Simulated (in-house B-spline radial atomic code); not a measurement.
**Hs²⁺: excited configurations**

How much energy does it take to promote electrons of Hs²⁺ to other shells? Each configuration is solved by itself and compared with the reference.

Program: in-house B-spline radial atomic code version 1. Level of theory: scalar-relativistic (spin-free one-electron X2C) TPSSh, spin-polarised, spherical density, exact exchange averaged over the configuration, Fermi nucleus, basis-set limit. These are calculated values, not measurements, unless marked.

### Step 1. The atom as given

| Quantity | Value |
| --- | --- |
| element | hassium (Z = 108) |
| charge | +2 |
| electrons | 106 |
| configuration | [Rn] 5f14 6d5 7s1 |
| Hamiltonian | scalar-relativistic (X2C) |
| nucleus | Fermi, rms radius 5.967 fm |

Outer shells as boxes (Hund's rule):

[Rn] 5f14 6d5 7s1
```
[Rn] core
5f [↑↓][↑↓][↑↓][↑↓][↑↓][↑↓][↑↓]
6d [↑ ][↑ ][↑ ][↑ ][↑ ]
7s [↑ ]
```

Where spins are not typed, each open shell is filled with up spins first.

The run's settings:

```ini
Z = 108
electrons = 106.0
configuration = [Rn] 5f14 6d5 7s1
hamiltonian = x2c
method = tpssh
spin_polarised = True
nucleus = fermi
rms_radius = 5.966643181944908
mass_number = 269
atomic_mass = 269.133649
speed_of_light = 137.035999084
exact_exchange = averaged over the configuration
```

This reference run was done before. Its total energy is -42611.463471 hartree, and its levels are (the highest eight at most):

```tsv
orbital	occupation	energy (eV)	<r> (bohr)
6s up	1	-125.35	1.035
6s down	1	-123.82	1.026
6p up	3	-69.787	1.289
6p down	3	-66.599	1.269
5f up	7	-63.369	0.8055
5f down	7	-62.671	0.7977
7s up	1	-25.235	2.463
6d up	5	-24.909	1.879
```

### Step 2. Run with [Xe] 4f14 5d9 5f14 6s2 6p6 6d5 7s1 8p1

Changes to the settings of step 1:

```diff
@@ -2,3 +2,3 @@
 electrons = 106.0
-configuration = [Rn] 5f14 6d5 7s1
+configuration = [Xe] 4f14 5d9 5f14 6s2 6p6 6d5 7s1 8p1
 hamiltonian = x2c
```

Started as:

```console
python run_scf.py task.json out
```

One command runs all members of the session, one after another, from task.json.

Main fields of the result record, rounded:

```text
status: converged
scf [iteration, energy, orbital gradient]:
  - [1, -42602.6922428, 0.183]
  - [2, -42602.7018219, 0.00217]
  - [3, -42602.7018646, 0.000717]
  - [4, -42602.7018683, 0.000328]
  - [5, -42602.7018697, 4.8e-05]
  - [6, -42602.7018698, 1.98e-05]
  - [7, -42602.7018698, 6.57e-06]
  - [8, -42602.7018698, 4.02e-06]
  - [9, -42602.7018698, 1.47e-06]
  - [10, -42602.7018698, 4.03e-07]
energy [hartree]: {"total": -42602.7018698, "kinetic": 58549.4209608, "nuclear": -115829.240174, "coulomb": 15339.1954334, "exact_exchange": -64.9838033657, "xc": -597.094286607}
orbitals [hartree, bohr; first row names the columns]:
  - ["name", "occ", "eps", "<r>"]
  - ["1s up", 1.0, -6369.0677, 0.0094685]
  - ["1s down", 1.0, -6369.0663, 0.0094685]
  - ["2s up", 1.0, -1274.2698, 0.042848]
  - ["2s down", 1.0, -1274.2504, 0.042847]
  - ["2p up", 3.0, -997.13472, 0.042418]
  - ["2p down", 3.0, -997.11565, 0.042417]
  - ["3s up", 1.0, -339.35746, 0.11375]
  - ["3s down", 1.0, -339.34917, 0.11375]
  - ["3p up", 3.0, -264.65954, 0.12134]
  - ["3p down", 3.0, -264.65049, 0.12134]
  - ["3d up", 5.0, -209.63678, 0.11315]
  - ["3d down", 5.0, -209.61949, 0.11315]
  - ["4s up", 1.0, -95.992779, 0.24461]
  - ["4s down", 1.0, -95.972959, 0.24463]
  - ["4p up", 3.0, -71.600798, 0.26945]
  - ["4p down", 3.0, -71.584706, 0.26945]
  - ["4d up", 5.0, -50.903027, 0.28063]
  - ["4d down", 5.0, -50.882014, 0.28065]
  - ["5s up", 1.0, -24.883335, 0.48853]
  - ["5s down", 1.0, -24.815641, 0.48843]
  - ["5p up", 3.0, -16.811254, 0.55563]
  - ["5p down", 3.0, -16.736973, 0.55578]
  - ["4f up", 7.0, -32.048126, 0.26812]
  - ["4f down", 7.0, -32.029036, 0.26807]
  - ["5d up", 5.0, -9.4581913, 0.63463]
  - ["5d down", 4.0, -9.396698, 0.63487]
  - ["5f up", 7.0, -2.9076193, 0.7867]
  - ["5f down", 7.0, -2.8403872, 0.78239]
  - ["6s up", 1.0, -5.0880739, 1.0215]
  - ["6s down", 1.0, -5.0085765, 1.0136]
  - ["6p up", 3.0, -2.9738098, 1.2587]
  - ["6p down", 3.0, -2.8381068, 1.2418]
  - ["6d up", 5.0, -1.2132133, 1.753]
  - ["7s up", 1.0, -1.1417015, 2.3225]
  - ["8p up", 1.0, -0.31156968, 6.3089]
sum_r [bohr^k]: {"-1": 1157.7, "1": 59.05239, "2": 99.90912}
energy_minus_base [hartree]: 8.76160142
```

It took 0.82 s on 1 thread, shared host.

energy_minus_base is the energy less that of the reference run. Meta-GGA runs start from a PBE run whose iterations are not counted.

### Step 3. [Xe] 4f14 5d9 5f14 6s2 6p6 6d5 7s1 7d1

Changes to the settings of step 2:

```diff
@@ -2,3 +2,3 @@
 electrons = 106.0
-configuration = [Xe] 4f14 5d9 5f14 6s2 6p6 6d5 7s1 8p1
+configuration = [Xe] 4f14 5d9 5f14 6s2 6p6 6d5 7s1 7d1
 hamiltonian = x2c
```

Results of the run:

```text
status: converged
scf [iteration, energy, orbital gradient]:
  - [1, -42602.7355819, 0.183]
  - [2, -42602.7452897, 0.00217]
  - [3, -42602.7453404, 0.000712]
  - [4, -42602.7453473, 0.000329]
  - [5, -42602.7453512, 8.33e-05]
  - [6, -42602.7453516, 3.04e-05]
  - [7, -42602.7453516, 1.33e-05]
  - [8, -42602.7453516, 5.1e-06]
  - [9, -42602.7453516, 1.72e-06]
  - [10, -42602.7453516, 5.76e-07]
energy [hartree]: {"total": -42602.7453516, "kinetic": 58549.4026185, "nuclear": -115833.940283, "coulomb": 15343.8872815, "exact_exchange": -64.9843202244, "xc": -597.110648308}
orbitals [hartree, bohr; first row names the columns]:
  - ["name", "occ", "eps", "<r>"]
  - ["1s up", 1.0, -6369.0237, 0.0094685]
  - ["1s down", 1.0, -6369.0224, 0.0094685]
  - ["2s up", 1.0, -1274.225, 0.042848]
  - ["2s down", 1.0, -1274.2056, 0.042847]
  - ["2p up", 3.0, -997.08994, 0.042418]
  - ["2p down", 3.0, -997.07085, 0.042417]
  - ["3s up", 1.0, -339.31265, 0.11375]
  - ["3s down", 1.0, -339.30441, 0.11375]
  - ["3p up", 3.0, -264.61475, 0.12134]
  - ["3p down", 3.0, -264.60574, 0.12134]
  - ["3d up", 5.0, -209.59197, 0.11315]
  - ["3d down", 5.0, -209.57464, 0.11315]
  - ["4s up", 1.0, -95.948099, 0.24461]
  - ["4s down", 1.0, -95.928281, 0.24463]
  - ["4p up", 3.0, -71.556122, 0.26945]
  - ["4p down", 3.0, -71.540048, 0.26946]
  - ["4d up", 5.0, -50.858376, 0.28063]
  - ["4d down", 5.0, -50.83734, 0.28065]
  - ["5s up", 1.0, -24.838818, 0.48853]
  - ["5s down", 1.0, -24.771044, 0.48843]
  - ["5p up", 3.0, -16.766757, 0.55562]
  - ["5p down", 3.0, -16.692414, 0.55578]
  - ["4f up", 7.0, -32.003465, 0.26812]
  - ["4f down", 7.0, -31.984365, 0.26807]
  - ["5d up", 5.0, -9.4136373, 0.63462]
  - ["5d down", 4.0, -9.3521575, 0.63487]
  - ["5f up", 7.0, -2.8631232, 0.78677]
  - ["5f down", 7.0, -2.7958614, 0.78241]
  - ["6s up", 1.0, -5.0436944, 1.0217]
  - ["6s down", 1.0, -4.9640164, 1.0136]
  - ["6p up", 3.0, -2.9305, 1.2589]
  - ["6p down", 3.0, -2.7938452, 1.242]
  - ["6d up", 5.0, -1.1705293, 1.7554]
  - ["7s up", 1.0, -1.1000682, 2.3359]
  - ["7d up", 1.0, -0.3383298, 4.8916]
sum_r [bohr^k]: {"-1": 1157.744, "1": 57.662, "2": 82.7462}
energy_minus_base [hartree]: 8.71811958
```

It took 0.82 s on 1 thread, shared host.

### Step 4. [Xe] 4f14 5d10 5f14 6s2 6p5 6d5 7s1 7f1

Changes to the settings of step 3:

```diff
@@ -2,3 +2,3 @@
 electrons = 106.0
-configuration = [Xe] 4f14 5d9 5f14 6s2 6p6 6d5 7s1 7d1
+configuration = [Xe] 4f14 5d10 5f14 6s2 6p5 6d5 7s1 7f1
 hamiltonian = x2c
```

Results of the run:

```text
status: converged
scf [iteration, energy, orbital gradient]:
  - [1, -42609.0147312, 0.183]
  - [2, -42609.0244027, 0.00207]
  - [3, -42609.0244541, 0.000774]
  - [4, -42609.0244715, 0.000335]
  - [5, -42609.0244805, 9.47e-05]
  - [6, -42609.0244817, 3.89e-05]
  - [7, -42609.024482, 1.24e-05]
  - [8, -42609.0244821, 2.68e-06]
  - [9, -42609.0244821, 1.78e-06]
  - [10, -42609.0244821, 7.93e-07]
energy [hartree]: {"total": -42609.0244821, "kinetic": 58554.1212205, "nuclear": -115864.492175, "coulomb": 15364.1771141, "exact_exchange": -65.1334311398, "xc": -597.697210539}
orbitals [hartree, bohr; first row names the columns]:
  - ["name", "occ", "eps", "<r>"]
  - ["1s up", 1.0, -6368.7294, 0.0094685]
  - ["1s down", 1.0, -6368.7245, 0.0094685]
  - ["2s up", 1.0, -1273.9034, 0.042848]
  - ["2s down", 1.0, -1273.8948, 0.042848]
  - ["2p up", 3.0, -996.76897, 0.042418]
  - ["2p down", 3.0, -996.75961, 0.042418]
  - ["3s up", 1.0, -339.03179, 0.11376]
  - ["3s down", 1.0, -339.02746, 0.11376]
  - ["3p up", 3.0, -264.33557, 0.12134]
  - ["3p down", 3.0, -264.33104, 0.12134]
  - ["3d up", 5.0, -209.3053, 0.11315]
  - ["3d down", 5.0, -209.29821, 0.11315]
  - ["4s up", 1.0, -95.686412, 0.24463]
  - ["4s down", 1.0, -95.677189, 0.24464]
  - ["4p up", 3.0, -71.298899, 0.26949]
  - ["4p down", 3.0, -71.290853, 0.26949]
  - ["4d up", 5.0, -50.60118, 0.28069]
  - ["4d down", 5.0, -50.59152, 0.28068]
  - ["5s up", 1.0, -24.613662, 0.4891]
  - ["5s down", 1.0, -24.589938, 0.48925]
  - ["5p up", 3.0, -16.564169, 0.557]
  - ["5p down", 3.0, -16.545069, 0.55721]
  - ["4f up", 7.0, -31.746906, 0.2682]
  - ["4f down", 7.0, -31.738358, 0.26818]
  - ["5d up", 5.0, -9.2445744, 0.63811]
  - ["5d down", 5.0, -9.2253127, 0.63747]
  - ["5f up", 7.0, -2.7560413, 0.80193]
  - ["5f down", 7.0, -2.7120528, 0.79205]
  - ["6s up", 1.0, -5.0283833, 1.0308]
  - ["6s down", 1.0, -4.9203037, 1.0194]
  - ["6p up", 3.0, -2.960823, 1.2719]
  - ["6p down", 2.0, -2.7907396, 1.2544]
  - ["6d up", 5.0, -1.236071, 1.7714]
  - ["7s up", 1.0, -1.1696551, 2.3335]
  - ["7f up", 1.0, -0.18326875, 8.6907]
sum_r [bohr^k]: {"-1": 1158.025, "1": 61.22684, "2": 141.5351}
energy_minus_base [hartree]: 2.43898914
```

It took 0.8 s on 1 thread, shared host.

### Step 5. Run with [Rn] 5f13 6d5 6f1 7s1

Changes to the settings of step 4:

```diff
@@ -2,3 +2,3 @@
 electrons = 106.0
-configuration = [Xe] 4f14 5d10 5f14 6s2 6p5 6d5 7s1 7f1
+configuration = [Rn] 5f13 6d5 6f1 7s1
 hamiltonian = x2c
```

Results of the run:

```text
status: converged
scf [iteration, energy, orbital gradient]:
  - [1, -42609.1938927, 0.183]
  - [2, -42609.2036053, 0.0021]
  - [3, -42609.2036367, 0.000726]
  - [4, -42609.2036401, 0.00033]
  - [5, -42609.2036416, 4.59e-05]
  - [6, -42609.2036417, 1.82e-05]
  - [7, -42609.2036418, 6.44e-06]
  - [8, -42609.2036418, 3.8e-06]
  - [9, -42609.2036418, 1.42e-06]
  - [10, -42609.2036418, 4.08e-07]
energy [hartree]: {"total": -42609.2036418, "kinetic": 58556.4121657, "nuclear": -115858.602599, "coulomb": 15355.4466827, "exact_exchange": -65.0763586933, "xc": -597.383532416}
orbitals [hartree, bohr; first row names the columns]:
  - ["name", "occ", "eps", "<r>"]
  - ["1s up", 1.0, -6368.7908, 0.0094685]
  - ["1s down", 1.0, -6368.7896, 0.0094685]
  - ["2s up", 1.0, -1274.0016, 0.042848]
  - ["2s down", 1.0, -1273.9942, 0.042848]
  - ["2p up", 3.0, -996.86627, 0.042419]
  - ["2p down", 3.0, -996.85916, 0.042419]
  - ["3s up", 1.0, -339.16688, 0.11376]
  - ["3s down", 1.0, -339.15585, 0.11376]
  - ["3p up", 3.0, -264.47135, 0.12135]
  - ["3p down", 3.0, -264.45874, 0.12134]
  - ["3d up", 5.0, -209.4406, 0.11316]
  - ["3d down", 5.0, -209.42606, 0.11316]
  - ["4s up", 1.0, -95.812691, 0.24462]
  - ["4s down", 1.0, -95.800772, 0.24463]
  - ["4p up", 3.0, -71.422372, 0.26948]
  - ["4p down", 3.0, -71.413037, 0.26948]
  - ["4d up", 5.0, -50.72466, 0.28067]
  - ["4d down", 5.0, -50.712491, 0.28065]
  - ["5s up", 1.0, -24.731483, 0.48887]
  - ["5s down", 1.0, -24.68873, 0.4888]
  - ["5p up", 3.0, -16.672252, 0.55629]
  - ["5p down", 3.0, -16.625637, 0.55628]
  - ["4f up", 7.0, -31.876346, 0.26815]
  - ["4f down", 7.0, -31.860175, 0.26816]
  - ["5d up", 5.0, -9.3344445, 0.63601]
  - ["5d down", 5.0, -9.2827699, 0.63575]
  - ["6s up", 1.0, -5.0147187, 1.0235]
  - ["6s down", 1.0, -4.927099, 1.0155]
  - ["6p up", 3.0, -2.9091515, 1.2612]
  - ["6p down", 3.0, -2.7660901, 1.2448]
  - ["5f up", 7.0, -2.806455, 0.79109]
  - ["5f down", 6.0, -2.7458569, 0.78514]
  - ["6d up", 5.0, -1.1552664, 1.763]
  - ["6f up", 1.0, -0.24985954, 4.6734]
  - ["7s up", 1.0, -1.0891224, 2.3441]
sum_r [bohr^k]: {"-1": 1157.971, "1": 57.42527, "2": 81.67915}
energy_minus_base [hartree]: 2.25982943
```

Wall time 0.81 s (1 thread, shared host).

### Step 6. [Rn] 5f14 6d5 7d1

Changes to the settings of step 5:

```diff
@@ -2,3 +2,3 @@
 electrons = 106.0
-configuration = [Rn] 5f13 6d5 6f1 7s1
+configuration = [Rn] 5f14 6d5 7d1
 hamiltonian = x2c
```

Results of the run:

```text
status: converged
scf [iteration, energy, orbital gradient]:
  - [1, -42610.7792272, 0.183]
  - [2, -42610.7896634, 0.00207]
  - [3, -42610.7897093, 0.000769]
  - [4, -42610.7897208, 0.000333]
  - [5, -42610.789727, 7.39e-05]
  - [6, -42610.7897275, 2.83e-05]
  - [7, -42610.7897275, 1.19e-05]
  - [8, -42610.7897276, 4.68e-06]
  - [9, -42610.7897276, 1.7e-06]
  - [10, -42610.7897276, 6.11e-07]
energy [hartree]: {"total": -42610.7897276, "kinetic": 58555.6136434, "nuclear": -115895.004931, "coulomb": 15391.722107, "exact_exchange": -65.1916718132, "xc": -597.9288749}
orbitals [hartree, bohr; first row names the columns]:
  - ["name", "occ", "eps", "<r>"]
  - ["1s up", 1.0, -6368.4363, 0.0094685]
  - ["1s down", 1.0, -6368.437, 0.0094685]
  - ["2s up", 1.0, -1273.6225, 0.042848]
  - ["2s down", 1.0, -1273.6167, 0.042848]
  - ["2p up", 3.0, -996.48733, 0.042418]
  - ["2p down", 3.0, -996.4816, 0.042418]
  - ["3s up", 1.0, -338.75936, 0.11376]
  - ["3s down", 1.0, -338.75791, 0.11376]
  - ["3p up", 3.0, -264.06334, 0.12134]
  - ["3p down", 3.0, -264.06164, 0.12134]
  - ["3d up", 5.0, -209.03327, 0.11315]
  - ["3d down", 5.0, -209.02878, 0.11316]
  - ["4s up", 1.0, -95.414445, 0.24464]
  - ["4s down", 1.0, -95.40952, 0.24464]
  - ["4p up", 3.0, -71.027256, 0.26949]
  - ["4p down", 3.0, -71.023198, 0.26949]
  - ["4d up", 5.0, -50.329571, 0.28069]
  - ["4d down", 5.0, -50.323927, 0.28069]
  - ["5s up", 1.0, -24.341574, 0.48913]
  - ["5s down", 1.0, -24.327398, 0.4892]
  - ["5p up", 3.0, -16.292739, 0.55698]
  - ["5p down", 3.0, -16.281228, 0.55716]
  - ["4f up", 7.0, -31.475843, 0.2682]
  - ["4f down", 7.0, -31.471119, 0.26819]
  - ["5d up", 5.0, -8.9725133, 0.63814]
  - ["5d down", 5.0, -8.9624958, 0.63799]
  - ["6s up", 1.0, -4.7650356, 1.0354]
  - ["6s down", 1.0, -4.7087569, 1.0254]
  - ["6p up", 3.0, -2.7240474, 1.2844]
  - ["6p down", 3.0, -2.6046281, 1.2671]
  - ["5f up", 7.0, -2.4879097, 0.80524]
  - ["5f down", 7.0, -2.4628258, 0.79744]
  - ["6d up", 5.0, -1.0511007, 1.8276]
  - ["7d up", 1.0, -0.33115923, 5.1107]
sum_r [bohr^k]: {"-1": 1158.301, "1": 56.99805, "2": 81.97497}
energy_minus_base [hartree]: 0.673743636
```

Wall time 0.79 s (1 thread, shared host).

### Step 7. Run with [Xe] 4f14 5d9 5f14 6s2 6p6 6d5 7s2

Changes to the settings of step 6:

```diff
@@ -2,3 +2,3 @@
 electrons = 106.0
-configuration = [Rn] 5f14 6d5 7d1
+configuration = [Xe] 4f14 5d9 5f14 6s2 6p6 6d5 7s2
 hamiltonian = x2c
```

Results of the run:

```text
status: converged
scf [iteration, energy, orbital gradient]:
  - [1, -42603.3375088, 0.183]
  - [2, -42603.3469351, 0.00217]
  - [3, -42603.3469743, 0.000708]
  - [4, -42603.3469758, 0.00033]
  - [5, -42603.3469761, 4.94e-05]
  - [6, -42603.3469761, 2.21e-05]
  - [7, -42603.3469761, 6.97e-06]
  - [8, -42603.3469761, 4.35e-06]
  - [9, -42603.3469761, 1.24e-06]
  - [10, -42603.3469761, 3.23e-07]
energy [hartree]: {"total": -42603.3469761, "kinetic": 58550.7630515, "nuclear": -115852.426603, "coulomb": 15360.5270843, "exact_exchange": -64.997663218, "xc": -597.212846173}
orbitals [hartree, bohr; first row names the columns]:
  - ["name", "occ", "eps", "<r>"]
  - ["1s up", 1.0, -6368.8594, 0.0094685]
  - ["1s down", 1.0, -6368.8597, 0.0094685]
  - ["2s up", 1.0, -1274.0652, 0.042848]
  - ["2s down", 1.0, -1274.047, 0.042847]
  - ["2p up", 3.0, -996.93049, 0.042418]
  - ["2p down", 3.0, -996.91218, 0.042417]
  - ["3s up", 1.0, -339.1537, 0.11375]
  - ["3s down", 1.0, -339.14618, 0.11375]
  - ["3p up", 3.0, -264.45585, 0.12134]
  - ["3p down", 3.0, -264.44734, 0.12134]
  - ["3d up", 5.0, -209.43314, 0.11315]
  - ["3d down", 5.0, -209.41647, 0.11315]
  - ["4s up", 1.0, -95.788869, 0.24461]
  - ["4s down", 1.0, -95.770165, 0.24463]
  - ["4p up", 3.0, -71.39696, 0.26945]
  - ["4p down", 3.0, -71.381767, 0.26946]
  - ["4d up", 5.0, -50.69918, 0.28063]
  - ["4d down", 5.0, -50.67919, 0.28065]
  - ["5s up", 1.0, -24.67933, 0.48854]
  - ["5s down", 1.0, -24.613656, 0.48843]
  - ["5p up", 3.0, -16.607527, 0.55564]
  - ["5p down", 3.0, -16.534842, 0.55581]
  - ["4f up", 7.0, -31.844323, 0.26812]
  - ["4f down", 7.0, -31.826194, 0.26807]
  - ["5d up", 5.0, -9.2546517, 0.63464]
  - ["5d down", 4.0, -9.1953305, 0.63494]
  - ["5f up", 7.0, -2.7040574, 0.78672]
  - ["5f down", 7.0, -2.6405482, 0.78306]
  - ["6s up", 1.0, -4.8840912, 1.0215]
  - ["6s down", 1.0, -4.8125978, 1.0142]
  - ["6p up", 3.0, -2.7700109, 1.2601]
  - ["6p down", 3.0, -2.6475663, 1.2472]
  - ["6d up", 5.0, -1.0208978, 1.786]
  - ["7s up", 1.0, -0.9773102, 2.3913]
  - ["7s down", 1.0, -0.87316015, 2.484]
sum_r [bohr^k]: {"-1": 1157.919, "1": 55.48737, "2": 64.1272}
energy_minus_base [hartree]: 8.11649513
```

Wall time 0.82 s (1 thread, shared host).

Radial density 4πr²n(r) and radial functions P(r) = rR(r):

```tsv
r (bohr)	4πr²n	5d down	7s down
0.00145	122.7	0.0002	0.0788
0.00230	159.6	0.0007	0.0865
0.00363	185.8	0.0022	0.0859
0.00574	185.2	0.0069	0.0694
0.00906	156.6	0.0208	0.0287
0.0143	143.2	0.0599	-0.0356
0.0226	193.2	0.1580	-0.0947
0.0358	220.9	0.3556	-0.0773
0.0566	173.8	0.5950	0.0558
0.0894	219.4	0.5272	0.1321
0.141	159.3	-0.2401	-0.0751
0.223	170.0	-0.8663	-0.1441
0.353	83.20	0.2273	0.2265
0.558	65.84	1.4704	-0.0184
0.882	33.07	0.8916	-0.3721
1.39	12.97	0.1577	0.2756
2.20	3.808	0.0065	0.7561
3.48	0.5342	0.0000	0.4275
5.50	0.01055	0.0000	0.0738
8.69	7.671e-06	0.0000	0.0023
```

Clear maxima of the radial density (full grid of the record): 0.0046, 0.036, 0.089, 0.22 bohr.

### Step 8. All configurations in order

| net move | configuration | 2|M_S|+1 | energy above the reference (eV) | largest <r> (bohr) |
| --- | --- | --- | --- | --- |
| 7s → 7d | [Rn] 5f14 6d5 7d1 | 7 | 18.333 | 5.11 |
| 5f → 6f | [Rn] 5f13 6d5 6f1 7s1 | 9 | 61.493 | 4.67 |
| 6p → 7f | [Xe] 4f14 5d10 5f14 6s2 6p5 6d5 7s1 7f1 | 9 | 66.368 | 8.69 |
| 5d → 7s | [Xe] 4f14 5d9 5f14 6s2 6p6 6d5 7s2 | 7 | 220.86 | 2.48 |
| 5d → 7d | [Xe] 4f14 5d9 5f14 6s2 6p6 6d5 7s1 7d1 | 9 | 237.23 | 4.89 |
| 5d → 8p | [Xe] 4f14 5d9 5f14 6s2 6p6 6d5 7s1 8p1 | 9 | 238.42 | 6.31 |

What this shows: At the bottom stands 7s → 7d (18.333 eV), at the top 5d → 8p (238.42 eV). 5 of them lie more than 60 % above minus the reference's highest level (24.909 eV), in the range where a state can decay by emitting an electron. The reference has 2|M_S|+1 = 7; 4 of the configurations differ from it in spin. These are spherical averages at the typed spins, not spectroscopic levels.
